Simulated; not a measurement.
Run this with the program through its Python package and show what comes out.

`run_x2c.py`:
```python
"""BrNa(-) with and without the spin-free two-component Hamiltonian."""

import dft as az
import numpy as np


def main() -> None:
    geometry_ang = [
        ("Na", (0.0, 0.0, 0.0)),
        ("Br", (0.0, 0.0, 2.79)),
    ]
    system = az.Crystal.molecule()
    for symbol, xyz in geometry_ang:
        system = system.atom(symbol, xyz)

    model = (
        system.calculation()
        .functional("PBE0", dispersion="d3bj")
        .charge(-1)
        .spin("collinear", total=1)
        .forces()
    )
    # a set contracted for a scalar-relativistic Hamiltonian goes with the relativistic run
    sets = {"none": "cc-pVTZ", "scalar": "cc-pVTZ-DK"}
    found = {kind: model.basis(gaussian=basis).pseudopotentials(relativity=kind).run(threads=1).report for kind, basis in sets.items()}
    for kind, each in found.items():
        dipole = 4.803205 * np.linalg.norm(each["charge_distribution"]["dipole_moment_e_ang"])
        print(f"{kind:7s} E = {each['free_energy_ev']:.4f} eV  dipole {dipole:.3f} D  largest force component {np.abs(each['forces_ev_ang']).max():.4f} eV/A")
    print(f"relativity lowers the total energy by {found['none']['free_energy_ev'] - found['scalar']['free_energy_ev']:.3f} eV")


if __name__ == "__main__":
    main()
```

```console
$ python run_x2c.py
none    E = -74455.9474 eV  dipole 5.253 D  largest force component 0.2326 eV/A
scalar  E = -75334.7259 eV  dipole 5.227 D  largest force component 0.2436 eV/A
relativity lowers the total energy by 878.779 eV
```

What to keep in mind:
- These settings explore the input space; basis and method may be short of convergence.
- The geometry is a force-field or estimated start, not a minimum of this method. The basis set changes with the Hamiltonian (a set recontracted for scalar relativity), and most of the change in the total lies in the cores.
- The species is open-shell (spin multiplicity 2).
- An ion's dipole depends on the origin; the program takes it about the centre of nuclear charge.
- The spin state was assumed, and another may lie lower.
- Anions want diffuse functions, which this basis lacks.
- Wall time of the script: 9.9 s on 1 thread of Arm Neoverse V2, on a shared host, peak memory 0.24 GiB.
